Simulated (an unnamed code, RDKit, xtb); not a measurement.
# C5H7ClO3: ranking a sample of isomers, part 2 of 2

Which of a sample of isomers of C5H7ClO3 is the most stable in the gas at 298.15 K, and what are its properties? The sample is small against all isomers, and the most stable one of this formula need not be in it.

xtb, the unnamed code and PySCF; isolated molecules. Earlier steps stand in the parts before.

## (6) The relaxed candidates

```csv
label,spin,r2SCAN-D4/def2-SVP (kcal/mol),"PBE-D3(BJ)/def2-SVP, relaxed (kcal/mol)",time
c536a,singlet,0.0,0.0,3.3 min
c181a,singlet,14.3,13.1,96 s
c648a,singlet,14.8,13.4,53 s
c499b,singlet,17.7,16.6,84 s
```

c536a: Bond lengths: C1–C2 1.504 Å, C3–C4 1.512 Å, C4–C5 1.521 Å, C5–Cl6 1.800 Å, C2–O7 1.201 Å, C2–O8 1.409 Å, C3–O8 1.392 Å, C3–O9 1.206 Å, C1–H10 1.109 Å, C1–H11 1.104 Å, C1–H12 1.107 Å, C4–H13 1.110 Å, C4–H14 1.112 Å, C5–H15 1.106 Å, C5–H16 1.106 Å. Some angles: C1–C2–O7 127.6°, C1–C2–O8 109.5°, O7–C2–O8 122.9°, C3–C4–C5 111.8°, C4–C3–O8 110.0°, C4–C3–O9 126.2°, O8–C3–O9 123.8°, C4–C5–Cl6 110.7°, C2–O8–C3 120.9°, C2–C1–H10 109.2°.

c181a: Bond lengths: C1–C2 1.501 Å, C3–C4 1.357 Å, C4–C5 1.479 Å, C5–Cl6 1.845 Å, C2–O7 1.230 Å, C2–O8 1.355 Å, C3–O8 1.407 Å, C3–O9 1.330 Å, C1–H10 1.108 Å, C1–H11 1.103 Å, C1–H12 1.108 Å, O9–H13 1.007 Å, C4–H14 1.098 Å, C5–H15 1.105 Å, C5–H16 1.106 Å. Some angles: C1–C2–O7 124.8°, C1–C2–O8 111.3°, O7–C2–O8 124.0°, C3–C4–C5 122.1°, C4–C3–O8 116.0°, C4–C3–O9 125.9°, O8–C3–O9 118.1°, C4–C5–Cl6 112.3°, C2–O8–C3 123.1°, C2–C1–H10 109.9°.

c648a: Bond lengths: C1–C2 1.501 Å, C3–C4 1.358 Å, C4–C5 1.478 Å, C5–Cl6 1.853 Å, C2–O7 1.228 Å, C2–O8 1.356 Å, C3–O8 1.406 Å, C3–O9 1.329 Å, C1–H10 1.108 Å, C1–H11 1.103 Å, C1–H12 1.108 Å, O9–H13 1.006 Å, C4–H14 1.099 Å, C5–H15 1.104 Å, C5–H16 1.105 Å. Some angles: C1–C2–O7 125.0°, C1–C2–O8 111.1°, O7–C2–O8 123.9°, C3–C4–C5 124.0°, C4–C3–O8 116.8°, C4–C3–O9 125.3°, O8–C3–O9 117.9°, C4–C5–Cl6 112.9°, C2–O8–C3 123.4°, C2–C1–H10 110.0°.

c499b: Bond lengths: C1–C2 1.348 Å, C3–C4 1.514 Å, C4–C5 1.520 Å, C5–Cl6 1.803 Å, C2–O7 1.332 Å, C2–O8 1.418 Å, C3–O8 1.345 Å, C3–O9 1.230 Å, C1–H10 1.096 Å, C1–H11 1.095 Å, O7–H12 1.003 Å, C4–H13 1.114 Å, C4–H14 1.106 Å, C5–H15 1.106 Å, C5–H16 1.106 Å. Some angles: C1–C2–O7 126.6°, C1–C2–O8 115.9°, O7–C2–O8 117.6°, C3–C4–C5 112.2°, C4–C3–O8 111.7°, C4–C3–O9 123.4°, O8–C3–O9 124.9°, C4–C5–Cl6 110.9°, C2–O8–C3 123.2°, C2–C1–H10 119.2°.

## (7) Vibrations and thermal terms

The lowest few go on as finalists. In this search the thermal terms come from GFN2-xTB at its own nearest minimum. The first, c536a:

Input file start.xyz:

```xyz
16
c536a
C     -3.599125     1.879207    -0.127607
C     -2.399960     1.893822     0.779488
C     -0.369656     0.559055     0.953287
C      0.913446     0.435114     0.163122
C      1.953921    -0.391733     0.903021
Cl     3.475279    -0.504514    -0.053155
O     -2.288367     2.448128     1.839581
O     -1.347920     1.174562     0.178307
O     -0.556852     0.155085     2.073585
H     -4.011145     0.850156    -0.170505
H     -4.366372     2.572665     0.257405
H     -3.307038     2.153049    -1.160136
H      0.685996     0.002624    -0.833458
H      1.293346     1.459797    -0.039760
H      1.594393    -1.422097     1.084977
H      2.201329     0.059264     1.882006
```

Run with:

```bash
$ xtb start.xyz --gfn 2 --ohess tight
```

What it wrote, shortened:

```text
* xtb version 6.7.1
[...]
          :  # basis functions                  49          :
[...]
          :  # electrons                        52          :
[...]
          :  Hamiltonian                  GFN2-xTB          :
[...]
          :  net charge                          0          :
          :  unpaired electrons                  0          :
[...]
   *** convergence criteria satisfied after 14 iterations ***
[...]
   *** GEOMETRY OPTIMIZATION CONVERGED AFTER 25 ITERATIONS ***
[...]
   *** convergence criteria satisfied after 3 iterations ***
[...]
         ::                     SUMMARY                     ::
         :::::::::::::::::::::::::::::::::::::::::::::::::::::
         :: total energy             -31.033991672573 Eh    ::
         :: gradient norm              0.000372259239 Eh/a0 ::
         :: HOMO-LUMO gap              3.708874264629 eV    ::
         ::.................................................::
         :: SCC energy               -31.307576030672 Eh    ::
         :: -> isotropic ES            0.070975785364 Eh    ::
         :: -> anisotropic ES          0.000597284888 Eh    ::
         :: -> anisotropic XC          0.003928396823 Eh    ::
         :: -> dispersion             -0.010315224146 Eh    ::
         :: repulsion energy           0.273584358099 Eh    ::
         :: add. restraining           0.000000000000 Eh    ::
         :: total charge               0.000000000000 e     ::
         :::::::::::::::::::::::::::::::::::::::::::::::::::::
[...]
        26        2.0000           -0.4221379             -11.4870 (HOMO)
        27                         -0.2858393              -7.7781 (LUMO)
[...]
molecular dipole:
                 x           y           z       tot (Debye)
 q only:       -0.706       0.141      -1.256
   full:       -0.647       0.096      -1.467       4.082
molecular quadrupole (traceless):
[...]
          | TOTAL ENERGY              -31.033991672590 Eh   |
          | TOTAL ENTHALPY            -30.908036991544 Eh   |
          | TOTAL FREE ENERGY         -30.957448509796 Eh   |
          | GRADIENT NORM               0.000372047830 Eh/α |
[...]
```

## (8) Zero-point energy and free-energy terms

As xtb prints them, at 298.15 K, with its own treatment of low modes:

```csv
label,SMILES,spin,lowest mode (cm⁻¹),zero-point (kcal/mol),G − E (kcal/mol)
c536a,CC(=O)OC(=O)CCCl,singlet,28,71.8,48.0
c181a,CC(=O)O/C(O)=C/CCl,singlet,18i,71.5,48.2
c648a,CC(=O)O/C(O)=C\CCl,singlet,22,71.5,48.4
c499b,C=C(O)OC(=O)CCCl,singlet,17,71.7,49.1
```

c181a keeps an imaginary mode, a small one that points to a nearly free motion; the harmonic terms are rough for it.

## (9) Energies at the top level

Single points at CCSD(T)/def2-SVP + MP2/def2-TZVPP - MP2/def2-SVP on the refined geometries decide the order.

c536a, CCSD(T)/def2-SVP:

Input file input.yaml:

```yaml
crystal:
  periodic: [false, false, false]
  atoms:
    - symbol: C
      position_ang: [-3.599125, 1.879207, -0.127607]
    - symbol: C
      position_ang: [-2.399960, 1.893822, 0.779488]
    - symbol: C
      position_ang: [-0.369656, 0.559055, 0.953287]
    - symbol: C
      position_ang: [0.913446, 0.435114, 0.163122]
    - symbol: C
      position_ang: [1.953921, -0.391733, 0.903021]
    - symbol: Cl
      position_ang: [3.475279, -0.504514, -0.053155]
    - symbol: O
      position_ang: [-2.288367, 2.448128, 1.839581]
    - symbol: O
      position_ang: [-1.347920, 1.174562, 0.178307]
    - symbol: O
      position_ang: [-0.556852, 0.155085, 2.073585]
    - symbol: H
      position_ang: [-4.011145, 0.850156, -0.170505]
    - symbol: H
      position_ang: [-4.366372, 2.572665, 0.257405]
    - symbol: H
      position_ang: [-3.307038, 2.153049, -1.160136]
    - symbol: H
      position_ang: [0.685996, 0.002624, -0.833458]
    - symbol: H
      position_ang: [1.293346, 1.459797, -0.039760]
    - symbol: H
      position_ang: [1.594393, -1.422097, 1.084977]
    - symbol: H
      position_ang: [2.201329, 0.059264, 1.882006]
basis:
  gaussian:
    orbitals: def2-SVP
correlation:
  method: ccsd_t
  frozen_orbitals: {Cl: 5, H: 0, O: 1, C: 1}
```

Run with:

```bash
$ dft run input.yaml --threads 2 --pin off --max-ram 5220MiB --events-out events.jsonl --progress --plain --runs-dir runs
```

What it wrote, shortened:

```text
Warning: RAYON_NUM_THREADS=2 ignored (pool sized by the plan → 2); use --threads N
Functional definition: HF
  name "HF"
[...]
1642 factors; integrals over basis functions are off by at most 1.3e-3 eV
[...]
mean field -23866.06407554 eV, -877.0616777769 hartree, gradient 2.5e-6 eV, S^2 0.000000; 0 other end points of the search recorded, 0 dependent functions left out
13 core orbitals not correlated: weight in the atoms' cores, before any rotation towards them, 1.000 or more for the frozen orbitals, at most 0.000 for the correlated occupied ones
reference -23866.06407554 eV, -877.0616777769 hartree; 26, 26 occupied and 126, 126 virtual orbitals, 1642 factors
second order -36.74565043 eV of doubles, -0.00000000 eV of singles
cycle   1  -37.08830955 eV  change   -3.4e-1 eV  update   1.6e-1
[...]
cycle  10  -38.36860099 eV  change   -1.2e-5 eV  update   2.1e-5
perturbative correction -1.25698257 eV, -0.0461932575 hartree
Total energy: -23905.68965910 eV, -878.5178911135 hartree
```

It took 3.9 min on 2 threads of Intel Xeon at 2.50GHz (Skylake/Cascade Lake), shared host; peak memory 2 GiB.

## (10) c536a at MP2/def2-TZVPP

Changes to input.yaml since step 9:

```diff
@@ -1 +1,3 @@
+basis:
+  gaussian: {orbitals: def2-TZVPP}
 crystal:
@@ -35,7 +37,2 @@
       position_ang: [2.201329, 0.059264, 1.882006]
-basis:
-  gaussian:
-    orbitals: def2-SVP
-correlation:
-  method: ccsd_t
-  frozen_orbitals: {Cl: 5, H: 0, O: 1, C: 1}
+correlation: {method: mp2, frozen_orbitals: {Cl: 5, H: 0, O: 1, C: 1}}
```

Run with:

```bash
$ dft run input.yaml --threads 2 --pin off --max-ram 5220MiB --events-out events.jsonl --progress --plain --runs-dir runs
```

What it wrote:

```text
Warning: RAYON_NUM_THREADS=2 ignored (pool sized by the plan → 2); use --threads N
[... 2 set-up lines as earlier in the session ...]
  exchange = exact_x
  correlation = 0
2381 factors; integrals over basis functions are off by at most 1.1e-3 eV
mean field evaluation 1: about -23876.0094 eV, gradient 5.8e1 eV
mean field evaluation 2: about -23876.4893 eV, gradient 5.8e1 eV
mean field evaluation 4: about -23883.4789 eV, gradient 7.5e0 eV
mean field evaluation 8: about -23883.6721 eV, gradient 8.5e-1 eV
mean field evaluation 16: about -23883.6769 eV, gradient 2.0e-6 eV
mean field -23883.67693577 eV, -877.7089384518 hartree, gradient 1.9e-6 eV, S^2 0.000000; 0 other end points of the search recorded, 0 dependent functions left out
13 core orbitals not correlated: weight in the atoms' cores, before any rotation towards them, 1.000 or more for the frozen orbitals, at most 0.000 for the correlated occupied ones
reference -23883.67693577 eV, -877.7089384518 hartree; 26, 26 occupied and 349, 349 virtual orbitals, 2381 factors
second order -46.18964672 eV of doubles, -0.00000000 eV of singles
Total energy: -23929.86658249 eV, -879.4063766603 hartree
```

It took 55 s on 2 threads of Intel Xeon at 2.50GHz (Skylake/Cascade Lake), shared host; peak memory 1.5 GiB.

## (11) c181a at CCSD(T)/def2-SVP

Input file input.yaml:

```yaml
crystal:
  periodic: [false, false, false]
  atoms:
    - {symbol: C, position_ang: [-3.255293, 2.498246, 0.637727]}
    - {symbol: C, position_ang: [-2.144347, 1.818104, -0.108691]}
    - {symbol: C, position_ang: [-0.114706, 0.553139, 0.307823]}
    - {symbol: C, position_ang: [0.731297, 0.128834, 1.279771]}
    - {symbol: C, position_ang: [1.945238, -0.658931, 0.974914]}
    - {symbol: Cl, position_ang: [1.738814, -2.447616, 1.377785]}
    - {symbol: O, position_ang: [-2.053146, 1.763605, -1.333692]}
    - {symbol: O, position_ang: [-1.246327, 1.266595, 0.742520]}
    - {symbol: O, position_ang: [0.035855, 0.354401, -0.998512]}
    - {symbol: H, position_ang: [-3.782816, 1.763998, 1.278665]}
    - {symbol: H, position_ang: [-3.959048, 2.950082, -0.081554]}
    - {symbol: H, position_ang: [-2.840257, 3.275596, 1.309423]}
    - {symbol: H, position_ang: [-0.706491, 0.852511, -1.461805]}
    - {symbol: H, position_ang: [0.453361, 0.337111, 2.321359]}
    - {symbol: H, position_ang: [2.201458, -0.619094, -0.099148]}
    - {symbol: H, position_ang: [2.817718, -0.338535, 1.574528]}
basis:
  gaussian: {orbitals: def2-SVP}
total_charge: 0
correlation: {method: ccsd_t, frozen_orbitals: {Cl: 5, H: 0, O: 1, C: 1}}
```

Run with:

```bash
$ dft run input.yaml --threads 2 --pin off --max-ram 5220MiB --events-out events.jsonl --progress --plain --runs-dir runs
```

What it wrote, shortened:

```text
Warning: RAYON_NUM_THREADS=2 ignored (pool sized by the plan → 2); use --threads N
[... 2 set-up lines as earlier in the session ...]
[...]
1645 factors; integrals over basis functions are off by at most 1.3e-3 eV
[...]
mean field -23865.07728048 eV, -877.0254137272 hartree, gradient 1.0e-6 eV, S^2 0.000000; 0 other end points of the search recorded, 0 dependent functions left out
13 core orbitals not correlated: weight in the atoms' cores, before any rotation towards them, 1.000 or more for the frozen orbitals, at most 0.000 for the correlated occupied ones
reference -23865.07728048 eV, -877.0254137272 hartree; 26, 26 occupied and 126, 126 virtual orbitals, 1645 factors
second order -36.79601228 eV of doubles, -0.00000000 eV of singles
cycle   1  -37.19557379 eV  change   -4.0e-1 eV  update   1.5e-1
[...]
cycle  11  -38.42104061 eV  change    4.0e-5 eV  update   1.7e-5
perturbative correction -1.28135352 eV, -0.0470888732 hartree
Total energy: -23904.77967460 eV, -878.4844498000 hartree
```

It took 4.1 min on 2 threads of Intel Xeon at 2.50GHz (Skylake/Cascade Lake), shared host; peak memory 2 GiB.

## (12) The ranking

Energies in kcal/mol from c536a; G adds the thermal terms to the CCSD(T)/def2-SVP + MP2/def2-TZVPP - MP2/def2-SVP energy. The columns left of the relaxed level are at the tight-binding geometries.

```csv
label,SMILES,spin,GFN2-xTB,HF/STO-3G,r2SCAN-D4/def2-SVP,PBE-D3(BJ)/def2-SVP,HF/def2-SVP,MP2/def2-SVP,CCSD(T)/def2-SVP + MP2/def2-TZVPP - MP2/def2-SVP,G,share at equilibrium,T1
c536a,CC(=O)OC(=O)CCCl,singlet,0.0,0.0,0.0,0.0,0.0,0.0,0.0,0.0,100.0 %,0.015
c181a,CC(=O)O/C(O)=C/CCl,singlet,6.7,21.7,14.3,13.1,22.8,21.6,16.9,17.1,< 0.1 %,0.014
c648a,CC(=O)O/C(O)=C\CCl,singlet,6.9,22.1,14.8,13.4,23.5,22.2,17.4,17.8,< 0.1 %,0.014
c499b,C=C(O)OC(=O)CCCl,singlet,11.3,28.8,17.7,16.6,25.2,23.8,19.1,20.1,< 0.1 %,0.014
```

Lowest found: c536a, `CC(=O)OC(=O)CCCl`, a singlet. Bond lengths: C1–C2 1.504 Å, C3–C4 1.512 Å, C4–C5 1.521 Å, C5–Cl6 1.800 Å, C2–O7 1.201 Å, C2–O8 1.409 Å, C3–O8 1.392 Å, C3–O9 1.206 Å, C1–H10 1.109 Å, C1–H11 1.104 Å, C1–H12 1.107 Å, C4–H13 1.110 Å, C4–H14 1.112 Å, C5–H15 1.106 Å, C5–H16 1.106 Å. Some angles: C1–C2–O7 127.6°, C1–C2–O8 109.5°, O7–C2–O8 122.9°, C3–C4–C5 111.8°, C4–C3–O8 110.0°, C4–C3–O9 126.2°, O8–C3–O9 123.8°, C4–C5–Cl6 110.7°, C2–O8–C3 120.9°, C2–C1–H10 109.2°.

```xyz
16

C    -3.5991    1.8792   -0.1276
C    -2.4000    1.8938    0.7795
C    -0.3697    0.5591    0.9533
C     0.9134    0.4351    0.1631
C     1.9539   -0.3917    0.9030
Cl    3.4753   -0.5045   -0.0532
O    -2.2884    2.4481    1.8396
O    -1.3479    1.1746    0.1783
O    -0.5569    0.1551    2.0736
H    -4.0111    0.8502   -0.1705
H    -4.3664    2.5727    0.2574
H    -3.3070    2.1530   -1.1601
H     0.6860    0.0026   -0.8335
H     1.2933    1.4598   -0.0398
H     1.5944   -1.4221    1.0850
H     2.2013    0.0593    1.8820
```

## (13) Outcome

This closing draws on all 2 parts.

| quantity | value |
| --- | --- |
| lowest structure found | CC(=O)OC(=O)CCCl, singlet |
| next finalist | CC(=O)O/C(O)=C/CCl, singlet, 17.1 kcal/mol higher in G |
| share at equilibrium, among the finalists | 100.0 % |
| funnel | 22 starts, 22 minima at GFN2-xTB from these starts (24 with those found later), 14 screening runs, 4 relaxed, 4 ranked |

In words: `CC(=O)OC(=O)CCCl` comes out lowest. The margin of 17.1 kcal/mol over the next finalist is beyond the usual error of the last level; it says nothing of structures that weren't ranked. With 10 minima in the window unscreened, the next finalist need not be the second lowest, and margin and share hold for the finalists alone. GFN2-xTB, HF/STO-3G, r2SCAN-D4/def2-SVP, PBE-D3(BJ)/def2-SVP, HF/def2-SVP and MP2/def2-SVP already put its bonding pattern lowest among the structures in one piece. 10 minima inside the window were never screened. The search is not exhaustive (a finite list of starts, one conformer a finalist), so a lower isomer can't be ruled out. Only 6 drawn patterns were tried, so whole families of isomers are missing, and the result ranks only the part of this sample that was screened.
